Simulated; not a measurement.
# H6N2SSi: a barrier at many levels of theory

Aim: the barrier and energy of one elementary step (H2–H4 formed, Si1–H2 broken, S3–H4 broken) from LDA up to coupled cluster, on fixed structures, to see where each rung fails.

Program: an electronic-structure code, Gaussian basis. Level of theory: single points in def2-TZVPP on PBE0-D4/def2-TZVP structures. These are calculated values, not measurements.

Levels: SPW92, PBE-D4, BLYP-D4, r2SCAN-D4, B97M-V, PBE0-D4, B3LYP-D4, r2SCAN0-D4, BHLYP-D4, CAM-B3LYP-D4, wB97X-V, wB97M-V, B2PLYP, PBE-QIDH, RPA on PBE, Hartree-Fock, MP2, CCSD, CCSD(T). The reference is CCSD(T) at the basis limit, from triple and quadruple zeta. Zero-point energies come from PBE0-D4 vibrations.

Cores are frozen in the correlated methods. B3LYP uses VWN-RPA correlation. B2PLYP carries no dispersion term here.

13 further runs of the same task are left out: 13 set aside as unsound or not needed.

## 1. Start, saddle and end, as given

Charge 0, multiplicity 1. The folders r, ts and p hold the start, the saddle and the end; their coordinates stand in the first inputs.

| pair | r (Å) | ts (Å) | p (Å) |
| --- | --- | --- | --- |
| H2–H4 | 2.733 | 1.024 | 0.748 |
| Si1–H2 | 1.488 | 1.706 | 3.427 |
| S3–H4 | 1.343 | 1.753 | 3.297 |

## 2. wB97M-V/def2-TZVPP

Input file r/in.yaml:

```yaml
crystal:
  periodic: [false, false, false]
  atoms:
    - {symbol: Si, position_ang: [0.096694, -0.161759, -0.239853]}
    - {symbol: H, position_ang: [1.021990, -0.732754, -1.256281]}
    - {symbol: S, position_ang: [-1.796103, 0.082996, -1.230839]}
    - {symbol: H, position_ang: [-1.247528, 0.212895, -2.449254]}
    - {symbol: N, position_ang: [0.924507, 1.207131, 0.356474]}
    - {symbol: N, position_ang: [-0.334922, -1.089432, 1.122183]}
    - {symbol: H, position_ang: [1.551937, 1.708886, -0.250758]}
    - {symbol: H, position_ang: [0.477115, 1.825697, 1.014707]}
    - {symbol: H, position_ang: [0.318741, -1.223822, 1.875535]}
    - {symbol: H, position_ang: [-1.012631, -1.829639, 1.057984]}
basis:
  gaussian: {orbitals: def2-TZVPP}
hamiltonian: {xc: {name: wB97M-V}}
```

Input file ts/in.yaml:

```yaml
crystal:
  periodic: [false, false, false]
  atoms:
    - {symbol: Si, position_ang: [-0.281482, 0.085146, -0.173625]}
    - {symbol: H, position_ang: [0.583953, -0.725098, -1.399884]}
    - {symbol: S, position_ang: [-1.792438, 0.429441, -1.465355]}
    - {symbol: H, position_ang: [-0.299001, -0.418705, -1.817224]}
    - {symbol: N, position_ang: [0.748018, 1.327551, 0.313467]}
    - {symbol: N, position_ang: [-0.431083, -1.056880, 1.056910]}
    - {symbol: H, position_ang: [0.835562, 2.158563, -0.246156]}
    - {symbol: H, position_ang: [1.484933, 1.226315, 0.990462]}
    - {symbol: H, position_ang: [0.268634, -1.237567, 1.756469]}
    - {symbol: H, position_ang: [-1.117297, -1.788566, 0.984835]}
basis:
  gaussian: {orbitals: def2-TZVPP}
hamiltonian: {xc: {name: wB97M-V}}
```

Input file p/in.yaml:

```yaml
crystal:
  periodic: [false, false, false]
  atoms:
    - {symbol: Si, position_ang: [-0.670322, 0.384259, 0.169340]}
    - {symbol: H, position_ang: [1.084948, -1.247270, -2.280461]}
    - {symbol: S, position_ang: [-2.126844, 0.716974, -1.073955]}
    - {symbol: H, position_ang: [0.408380, -0.941690, -2.373429]}
    - {symbol: N, position_ang: [0.646834, 1.391978, 0.435360]}
    - {symbol: N, position_ang: [-0.514943, -0.957538, 1.167640]}
    - {symbol: H, position_ang: [0.736900, 2.253364, -0.075553]}
    - {symbol: H, position_ang: [1.403926, 1.218038, 1.073150]}
    - {symbol: H, position_ang: [0.240945, -1.133926, 1.806184]}
    - {symbol: H, position_ang: [-1.210026, -1.683991, 1.151621]}
basis:
  gaussian: {orbitals: def2-TZVPP}
hamiltonian: {xc: {name: wB97M-V}}
```

The command line of these runs was not kept.

After this run come: CCSD(T)/def2-TZVPP; MP2/def2-QZVPP; Vibrations of the start structure; Vibrations of the end structure.

Q: Predict the outcome of this session. Wanted: barrier, CCSD(T)/CBS; reverse barrier, CCSD(T)/CBS; step energy, CCSD(T)/CBS; barrier with zero-point energy; step energy with zero-point energy; imaginary mode at the saddle; largest T1 diagnostic.

**Answer**, as computed:

```
                          quantity           value
              barrier, CCSD(T)/CBS   44.0 kcal/mol
      reverse barrier, CCSD(T)/CBS   26.4 kcal/mol
          step energy, CCSD(T)/CBS  +17.5 kcal/mol
    barrier with zero-point energy   41.7 kcal/mol
step energy with zero-point energy  +14.5 kcal/mol
      imaginary mode at the saddle      1165i cm⁻¹
             largest T1 diagnostic           0.012
```

**Reading.** The functionals run from wB97M-V, off by +0.1 kcal/mol, to SPW92, off by -11.2 kcal/mol, against CCSD(T)/CBS. By rung, the mean size of the error is: LDA 11.2, GGA 5.7, meta-GGA 5.3, hybrid 2.8, range-separated hybrid 1.0, double hybrid 0.5 kcal/mol. PBE-D4 gives a barrier 7.6 kcal/mol too low, outside chemical accuracy (1 kcal/mol). Every functional without exact exchange puts the forward barrier too low. The barrier rises with the share of exact exchange, from BLYP-D4 through B3LYP-D4 to BHLYP-D4 (-3.9, -1.1, +3.8 kcal/mol). Hartree-Fock, with no correlation, is off by +12.9 kcal/mol. Zero-point motion lowers the barrier by 2.3 kcal/mol.

Run times: 97 of the runs behind this (inputs of 2 to 10 atoms) took 0.1 to 88 s of wall time each (median 2.9 s), on 4 threads (processor not recorded). Of these: CCSD(T)/def2-QZVPP (2 atoms), 0.2 s; B3LYP-D4/def2-TZVPP (5 runs, 2 to 10 atoms), 0.1 to 2.1 s each; CAM-B3LYP-D4/def2-TZVPP (5 runs, 2 to 10 atoms), 0.15 to 2.4 s each; wB97X-V/def2-TZVPP (5 runs, 2 to 10 atoms), 0.15 to 5.5 s each; MP2/def2-QZVPP (4 runs, 8 to 10 atoms), 9.5 to 13 s each; PBE0-D4/def2-TZVP vibrational analysis (5 runs, 2 to 10 atoms), 0.25 to 88 s each. This isn't a like-for-like benchmark. The program was a development build.
